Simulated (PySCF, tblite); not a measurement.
# C₇H₆BrFOS: geometry, infrared bands and NMR shifts

Wanted: the infrared bands and NMR shifts of C₇H₆BrFOS (`Cc1c(F)sc(C(=O)Br)c1C`), by calculation.

The runs use tblite 0.8.0 and PySCF 2.14.0, with density-fitted response routines of our own; the level of theory stands in each step. All values are computed, except where a source is named. Atoms are numbered from 0 throughout.

## (1) Starting geometry

17 atoms, charge 0, multiplicity 1; geometry from: force field or distance geometry start.

Bonds of the start (Å): C0–C1 1.51, C1–C2 1.36, C2–F3 1.38, C2–S4 1.81, S4–C5 1.85, C5–C6 1.47, C6–O7 1.25, C6–Br8 1.92, C5–C9 1.35, C9–C10 1.52, C9–C1 1.35, C0–H11 1.09, C0–H12 1.12, C0–H13 1.12, C10–H14 1.10, C10–H15 1.13, C10–H16 1.10.

## (2) Geometry optimisation with GFN2-xTB

Job settings and geometry (Å):

```
{"job": {"kind": "relax", "xc": "GFN2-xTB", "basis": "xTB"}, "charge": 0, "multiplicity": 1}
C     -2.249900    -0.376300     0.002400
C     -0.984400     0.443100    -0.048500
C     -1.014700     1.800100    -0.104800
F     -2.127200     2.619900    -0.157400
S      0.671200     2.451400    -0.134600
C      1.303600     0.714400    -0.056900
C      2.748400     0.460100    -0.046500
O      3.261700    -0.674300     0.018200
Br     3.987000     1.929900    -0.117100
C      0.245900    -0.119400    -0.006800
C      0.435600    -1.628200     0.066600
H     -2.442600    -0.869300    -0.952900
H     -3.094900     0.302100     0.277500
H     -2.192500    -1.088800     0.863400
H      1.337000    -1.831500     0.656500
H     -0.420000    -2.054800     0.667800
H      0.528900    -2.066400    -0.936700
```

Started as:

```sh
$ OMP_NUM_THREADS=1 python probes_run.py task.json out
```

This one command runs all jobs of the session in turn.

What it wrote:

```text
step      E/eV     max force
  0    -929.05479    3.743
  1    -929.46800    3.877
  2    -929.60690    1.613
  3    -929.68365    0.908
  4    -929.74554    0.707
  5    -929.78518    0.516
  6    -929.80198    0.345
  7    -929.81553    0.291
  8    -929.82447    0.249
  9    -929.83082    0.226
 10    -929.83671    0.213
 11    -929.84320    0.236
 12    -929.84949    0.215
 13    -929.85412    0.160
 14    -929.85731    0.165
 15    -929.86036    0.131
 16    -929.86350    0.151
 17    -929.86590    0.127
 18    -929.86742    0.102
 19    -929.86851    0.095
 20    -929.86944    0.077
 21    -929.87015    0.077
 22    -929.87065    0.065
 23    -929.87113    0.073
 24    -929.87178    0.071
 25    -929.87251    0.088
 26    -929.87309    0.069
 27    -929.87348    0.059
 28    -929.87378    0.047
 29    -929.87400    0.035
 30    -929.87411    0.025
 31    -929.87415    0.019
 32    -929.87419    0.021
 33    -929.87426    0.025
 34    -929.87437    0.038
 35    -929.87451    0.039
 36    -929.87469    0.044
 37    -929.87495    0.049
 38    -929.87530    0.055
 39    -929.87575    0.067
 40    -929.87621    0.060
 41    -929.87661    0.062
 42    -929.87701    0.058
 43    -929.87752    0.069
 44    -929.87808    0.078
 45    -929.87854    0.061
 46    -929.87889    0.041
 47    -929.87904    0.074
 48    -929.87932    0.059
 49    -929.87949    0.043
 50    -929.87971    0.036
 51    -929.87988    0.040
 52    -929.88014    0.046
 53    -929.88037    0.036
 54    -929.88051    0.029
 55    -929.88060    0.026
 56    -929.88068    0.023
 57    -929.88075    0.020
 58    -929.88080    0.013
 59    -929.88084    0.017
 60    -929.88087    0.018
 61    -929.88091    0.018
 62    -929.88095    0.016
 63    -929.88098    0.013
 64    -929.88100    0.016
 65    -929.88103    0.016
 66    -929.88106    0.013
 67    -929.88109    0.014
 68    -929.88112    0.012
 69    -929.88114    0.012
 70    -929.88117    0.013
 71    -929.88121    0.012
 72    -929.88124    0.014
 73    -929.88127    0.013
 74    -929.88130    0.013
 75    -929.88134    0.013
 76    -929.88137    0.015
 77    -929.88141    0.016
 78    -929.88147    0.021
 79    -929.88157    0.027
 80    -929.88173    0.027
 81    -929.88192    0.033
 82    -929.88213    0.039
 83    -929.88238    0.040
 84    -929.88254    0.043
 85    -929.88282    0.042
 86    -929.88305    0.040
 87    -929.88327    0.034
 88    -929.88341    0.024
 89    -929.88359    0.024
 90    -929.88369    0.022
 91    -929.88368    0.042
 92    -929.88377    0.015
 93    -929.88380    0.014
 94    -929.88389    0.015
 95    -929.88392    0.015
 96    -929.88403    0.021
 97    -929.88413    0.027
 98    -929.88425    0.029
 99    -929.88427    0.038
100    -929.88443    0.038
101    -929.88452    0.025
102    -929.88468    0.023
103    -929.88474    0.018
104    -929.88483    0.021
105    -929.88499    0.027
106    -929.88511    0.036
107    -929.88533    0.029
108    -929.88553    0.056
109    -929.88563    0.059
110    -929.88575    0.033
111    -929.88584    0.024
112    -929.88600    0.021
113    -929.88609    0.023
114    -929.88615    0.014
115    -929.88618    0.011
116    -929.88621    0.011
117    -929.88624    0.013
118    -929.88626    0.010
119    -929.88627    0.009
```

Along the way: (not every step is listed)

```
step  energy from step 0 (eV)  largest force (eV/Å)
   0                   0.0000                3.7426
   1                  -0.4132                3.8774
   2                  -0.5521                1.6131
   3                  -0.6289                0.9079
   4                  -0.6907                0.7068
   5                  -0.7304                0.5157
   6                  -0.7472                0.3451
   7                  -0.7607                0.2909
   8                  -0.7697                0.2494
  18                  -0.8126                0.1023
  28                  -0.8190                0.0470
  38                  -0.8205                0.0554
  48                  -0.8245                0.0592
  58                  -0.8260                0.0127
  68                  -0.8263                0.0122
  78                  -0.8267                0.0212
  88                  -0.8286                0.0244
  98                  -0.8295                0.0293
 108                  -0.8307                0.0563
 114                  -0.8314                0.0141
 115                  -0.8314                0.0115
 116                  -0.8314                0.0109
 117                  -0.8315                0.0132
 118                  -0.8315                0.0105
 119                  -0.8315                0.0086
```

Close pairs (by a distance rule), those that changed most:

```
  bond  before (Å)  after (Å)  change (Å)
 S4–C5       1.850      1.742      -0.108
 C2–S4       1.808      1.717      -0.091
C6–Br8       1.923      1.995      +0.071
 C1–C9       1.353      1.415      +0.062
 C6–O7       1.247      1.188      -0.058
 C2–F3       1.383      1.329      -0.053
 C5–C6       1.467      1.426      -0.041
 C5–C9       1.348      1.388      +0.041
```

The end geometry stands in the next job.

## (3) Vibrational analysis with GFN2-xTB

Job settings and geometry (Å):

```
{"job": {"kind": "ir", "xc": "GFN2-xTB", "basis": "xTB"}, "charge": 0, "multiplicity": 1}
C     -2.293760    -0.332806    -0.006344
C     -1.000635     0.409786    -0.031698
C     -0.890605     1.772208    -0.092194
F     -1.912618     2.620958    -0.142187
S      0.717099     2.374109    -0.100872
C      1.304261     0.736283    -0.021096
C      2.703065     0.461343     0.012634
O      3.281624    -0.575437     0.062481
Br     3.790158     2.133068    -0.027917
C      0.276964    -0.197166     0.007808
C      0.447427    -1.671797     0.070843
H     -2.354077    -1.015686    -0.852583
H     -3.128672     0.361167    -0.052264
H     -2.372644    -0.920529     0.907394
H      1.495462    -1.947004     0.117289
H     -0.066594    -2.065090     0.947305
H     -0.003453    -2.131378    -0.808508
```

What it wrote:

```text
mode    cm-1     km/mol
  1      40.5      0.20
  2      79.3      0.27
  3      91.4      2.53
  4     105.1      0.82
  5     135.0      0.85
  6     143.3      0.98
  7     207.9      1.31
  8     248.6      0.33
  9     251.2      2.26
 10     290.1      0.63
 11     324.2      1.33
 12     324.9      2.94
 13     398.7      2.64
 14     461.2      5.96
 15     469.0      9.62
 16     498.4      9.17
 17     552.3     17.28
 18     575.0      2.03
 19     610.3     15.16
 20     651.6     56.27
 21     782.5     96.48
 22     935.3      8.13
 23    1018.3      8.97
 24    1026.5      0.32
 25    1028.9     44.37
 26    1035.1      1.23
 27    1105.6     19.24
 28    1173.0    169.51
 29    1243.0     68.12
 30    1395.3     21.57
 31    1398.7    133.50
 32    1413.1    168.70
 33    1442.9     83.14
 34    1453.9      3.45
 35    1467.7     15.74
 36    1469.9     24.95
 37    1486.4    120.76
 38    1571.7    107.27
 39    1805.4    454.39
 40    3002.0      8.79
 41    3009.6     10.32
 42    3016.2      1.78
 43    3022.5     13.87
 44    3057.8      5.04
 45    3085.2      1.00
```

The strongest bands and the atoms that carry them (share of the mass-weighted mode):

```
cm⁻¹  km/mol                                  atoms
 782    96.5                       C6 34 %, C1 11 %
1173   169.5     C2 34 %, C5 18 %, F3 13 %, C1 11 %
1399   133.5  H12 18 %, H13 17 %, H11 17 %, C9 14 %
1413   168.7   C9 19 %, C1 18 %, H13 11 %, H11 11 %
1443    83.1  H15 24 %, H16 20 %, C9 14 %, H14 14 %
1486   120.8   C9 28 %, C5 17 %, H15 13 %, H16 13 %
1572   107.3                       C1 42 %, C2 35 %
1805   454.4                       C6 61 %, O7 37 %
```

## (4) Shielding tensors: PBE0/pcSseg-1

Same as in step 3 but for these lines:

```diff
@@ -1,2 +1,2 @@
-{"job": {"kind": "ir", "xc": "GFN2-xTB", "basis": "xTB"}, "charge": 0, "multiplicity": 1}
+{"job": {"kind": "nmr", "xc": "PBE0", "basis": "pcSseg-1"}, "charge": 0, "multiplicity": 1}
 C     -2.293760    -0.332806    -0.006344
```

With the program's defaults for keys left out, this is: GIAO PBE0/pcSseg-1 NMR shielding, non-relativistic, gas phase.

What it wrote:

```text
coarse grid: 75224 points
cycle   1  E = -3416.3217642279  dE =  8.911e-01  |g| = 1.137e+00  |ddm| = 4.576e+00
cycle   2  E = -3415.5271104319  dE =  7.947e-01  |g| = 2.206e+00  |ddm| = 3.094e+00
cycle   3  E = -3416.4590599697  dE = -9.319e-01  |g| = 4.462e-01  |ddm| = 2.687e+00
cycle   4  E = -3416.4947122555  dE = -3.565e-02  |g| = 1.752e-01  |ddm| = 6.297e-01
cycle   5  E = -3416.5006285089  dE = -5.916e-03  |g| = 5.283e-02  |ddm| = 2.149e-01
cycle   6  E = -3416.5011125886  dE = -4.841e-04  |g| = 1.576e-02  |ddm| = 6.107e-02
cycle   7  E = -3416.5011642603  dE = -5.167e-05  |g| = 5.619e-03  |ddm| = 1.887e-02
cycle   8  E = -3416.5011711849  dE = -6.925e-06  |g| = 1.985e-03  |ddm| = 7.674e-03
final grid: 158320 points
cycle   9  E = -3416.5012073671  dE =  2.558e-06  |g| = 3.733e-03  |ddm| = 7.876e-03
cycle  10  E = -3416.5011956365  dE =  1.173e-05  |g| = 7.645e-03  |ddm| = 1.332e-02
cycle  11  E = -3416.5012110344  dE = -1.540e-05  |g| = 5.668e-04  |ddm| = 8.996e-03
cycle  12  E = -3416.5012111017  dE = -6.728e-08  |g| = 1.019e-04  |ddm| = 6.594e-04
cycle  13  E = -3416.5012111039  dE = -2.217e-09  |g| = 1.796e-05  |ddm| = 1.248e-04
cycle  14  E = -3416.5012111040  dE = -6.548e-11  |g| = 1.446e-05  |ddm| = 3.710e-05
converged SCF energy = -3416.5012111040

GIAO shielding tensors (ppm)
atom      isotropic    diamagn.    paramagn.     s11        s22        s33       span
  0 C      175.701     243.780     -68.079    161.934    179.603    185.567     23.633
  1 C       58.182     263.745    -205.563      2.842     39.939    131.764    128.921
  2 C        2.348     258.482    -256.133    -71.459     20.254     58.250    129.709
  3 F      291.314     471.739    -180.425    196.117    263.118    414.708    218.591
  4 S      299.619    1055.075    -755.456    186.647    321.559    390.650    204.003
  5 C       57.892     268.341    -210.449     -8.697     90.390     91.985    100.681
  6 C       13.364     239.871    -226.507    -76.328     38.241     78.179    154.506
  7 O     -217.095     399.390    -616.485   -583.651   -265.251    197.616    781.267
  8 Br    1584.158    3124.309   -1540.151    902.002   1020.714   2829.757   1927.755
  9 C       29.205     259.958    -230.753    -37.348    -23.341    148.304    185.651
 10 C      169.950     247.485     -77.535    151.090    173.863    184.896     33.806
 11 H       29.779      28.574       1.205     24.877     27.979     36.480     11.603
 12 H       29.096      27.942       1.154     23.197     29.283     34.807     11.610
 13 H       29.776      28.554       1.222     24.908     27.917     36.503     11.596
 14 H       27.599      29.976      -2.378     20.096     28.890     33.810     13.714
 15 H       29.654      29.885      -0.231     25.011     28.171     35.780     10.769
 16 H       29.655      29.784      -0.128     25.128     27.938     35.899     10.771
```

It took 2.1 min on 1 thread of Arm Neoverse N1, shared host; peak memory 1.1 GiB.

Shifts follow as δ = σ(reference) − σ, with reference shieldings (ppm) from runs at the same level and on the same kind of geometry: ¹H TMS 31.72, ¹³C TMS 186.9, ¹⁹F CFCl3 170.9, ¹⁷O H2O 336.1, ³³S CS2 504, ⁷⁹Br HBr 2622. The references are single molecules in the gas phase, so shifts against H2O, NH3, PH3, H3PO4 or CFCl3 are not on the usual liquid scales and can be off by tens of ppm. Atoms listed in one row are averaged.

```
        atoms                                          environment  σ (ppm)  δ (ppm)  δ scaled to CDCl3
           C2                     aromatic carbon bearing fluorine      2.3    184.6              173.8
           C6                                      carbonyl carbon     13.4    173.6              152.6
           C9                          substituted aromatic carbon     29.2    157.7              152.0
           C5  substituted aromatic carbon next to the ring sulfur     57.9    129.0              119.6
           C1                          substituted aromatic carbon     58.2    128.7              123.7
          C10                    methyl carbon on an aromatic ring    169.9     17.0               14.7
           C0                    methyl carbon on an aromatic ring    175.7     11.2                9.0
H14, H15, H16      hydrogen on a methyl carbon on an aromatic ring    28.97     2.75               2.70
H11, H12, H13      hydrogen on a methyl carbon on an aromatic ring    29.55     2.17               2.15
           F3                                        aryl fluorine    291.3   -120.4                  –
           S4                                 aromatic ring sulfur      300      204                  –
           O7                                      carbonyl oxygen   -217.1    553.2                  –
          Br8                                  bromine bonded to C     1584     1038                  –
```

The scaled column applies a straight-line fit of computed shieldings to shifts measured in CDCl3, with any fitted terms for Cl, Br or S neighbours, and one for carbons that bear F (root-mean-square error 0.16 ppm for H, 1.9 ppm for C).

Charges from the same density, by scheme (e):

```
atoms  Mulliken    IAO  Hirshfeld  ESP fit
   C0     -0.10  -0.43      -0.11    -0.38
   C1     -0.35  -0.06      -0.03    -0.18
   C2      0.20   0.15       0.07     0.18
   F3     -0.24  -0.23      -0.06    -0.08
   S4      0.41   0.37       0.11     0.06
   C5     -0.45  -0.24      -0.07    -0.52
   C6      0.36   0.32       0.15     0.51
   O7     -0.31  -0.35      -0.19    -0.38
  Br8     -0.21  -0.12      -0.09    -0.12
   C9     -0.08   0.05       0.02     0.52
  C10     -0.09  -0.44      -0.11    -0.54
```

Mayer bond orders: C0–C1 1.09, C1–C2 1.48, C2–F3 0.95, C2–S4 1.17, S4–C5 1.10, C5–C6 1.03, C6–O7 2.00, C6–Br8 0.93, C5–C9 1.38, C9–C10 1.12, C9–C1 1.25.

Ring of atoms C1, C2, S4, C5, C9: NICS(0) -11.7, NICS(1) -9.5, NICS(1)zz -17.7 ppm (means of both faces).

The fields below are evaluated on a grid from the run's orbitals.

Frontier orbitals at PBE0/pcSseg-1, with the share of their density that lies nearest to each atom:

```
orbital  energy (eV)                                   lies on
   HOMO        -7.41                 C5 29 %; C2 22 %; C1 14 %
   LUMO        -2.29  C6, C9 about 20 % each; O7 15 %; C2 15 %
```

ELF in a plane through or near 13 of the atoms.

Ten even steps from ' ' (0.00) to '@' (1.00):
```
                                                        
                                                        
                    ......      ....                    
          ..::    ..**##**..  ==##**::                  
      ..--****==  ::@@@@##--  ++%%**##--                
    ::==**##%%##::--**====****++##**%%==                
  ..++##++**==##--..++----%%++++==--::    ..            
  ..**%%++##==**::  ##@@##::==%%##::  ##@@@@++          
  ..**%%%%****%%**##::::++..==..::****@@@@@@%%          
    --==--..::::****==--%%==%%--==@@--**@@%%--          
            ==**--++==****%%++****##--::==::            
        ..##%%==##==  ..**%%##..  --****--              
        ::##%%##%%==..****..==::    ::::..              
          --++##++  @@@@@@..++==..                      
              ..    @@@@@@==++::                        
                    ##%%--..                            
                                                        
                                                        
                                                        
                                                        
```
The map spans 13.2 Å across and 10.9 Å up, centred on the molecule. Atoms in the plane (x, y in Å): C0 (2.3, -0.1), C1 (0.9, 0.5), C2 (0.7, 1.9), F3 (1.6, 2.8), S4 (-1.0, 2.3), C5 (-1.4, 0.6), C6 (-2.7, 0.1), O7 (-3.2, -1.0), Br8 (-4.0, 1.7), C9 (-0.3, -0.2), C10 (-0.2, -1.7), H12 (3.1, 0.7), H14 (-1.2, -2.1).

On the surface of density 0.002 e/bohr³ the electrostatic potential runs from -1.24 V near O7 to 1.18 V near H13.

## (5) Outcome

| quantity | value |
| --- | --- |
| strongest single infrared mode (GFN2-xTB) | 1805 cm⁻¹, 454 km/mol |
| zero-point energy (GFN2-xTB) | 69.9 kcal/mol |
| ¹³C shifts against TMS (PBE0/pcSseg-1) | 184.6, 173.6, 157.7, 129.0, 128.7, 17.0, 11.2 ppm |
| ¹H shifts against TMS (PBE0/pcSseg-1, means over atoms taken as alike) | 2.75, 2.17 ppm |
| ¹⁹F shifts against CFCl3 (PBE0/pcSseg-1) | -120.4 ppm |
| ³³S shifts against CS2 (PBE0/pcSseg-1) | 204 ppm |
| ¹⁷O shifts against H2O (PBE0/pcSseg-1) | 553.2 ppm |
| ⁷⁹Br shifts against HBr (PBE0/pcSseg-1) | 1038 ppm |
| surface potential, least and greatest | -1.24 V and 1.18 V |

Over 119 steps the energy fell by 0.831 eV; of the close pairs, S4–C5 changed most, 1.850 to 1.742 Å. All 45 modes are real, so the xTB geometry is a minimum. The strongest single mode, at 1805 cm⁻¹, moves mainly C6 and O7. Unscaled tight-binding wavenumbers are off by several per cent, some by more. Its intensities can rank the bands wrongly. C6 stands next to heavy halogen, whose spin-orbit shielding this run leaves out, so the computed shift lies too far downfield, most of all for carbon beside Br or I. At PBE0/pcSseg-1: Shielding is most anisotropic at Br8 (span 1928 ppm, paramagnetic term -1540 ppm). NICS(1)zz of -18 ppm above the planar ring from C1 marks a diatropic (aromatic) ring current. By nearest atom (PBE0/pcSseg-1), the HOMO sits on C5 29 %; C2 22 % and the LUMO on C6, C9 about 20 % each; O7 15 %. Spin-orbit coupling is left out, which matters for shieldings and couplings at and beside the heavy atoms.
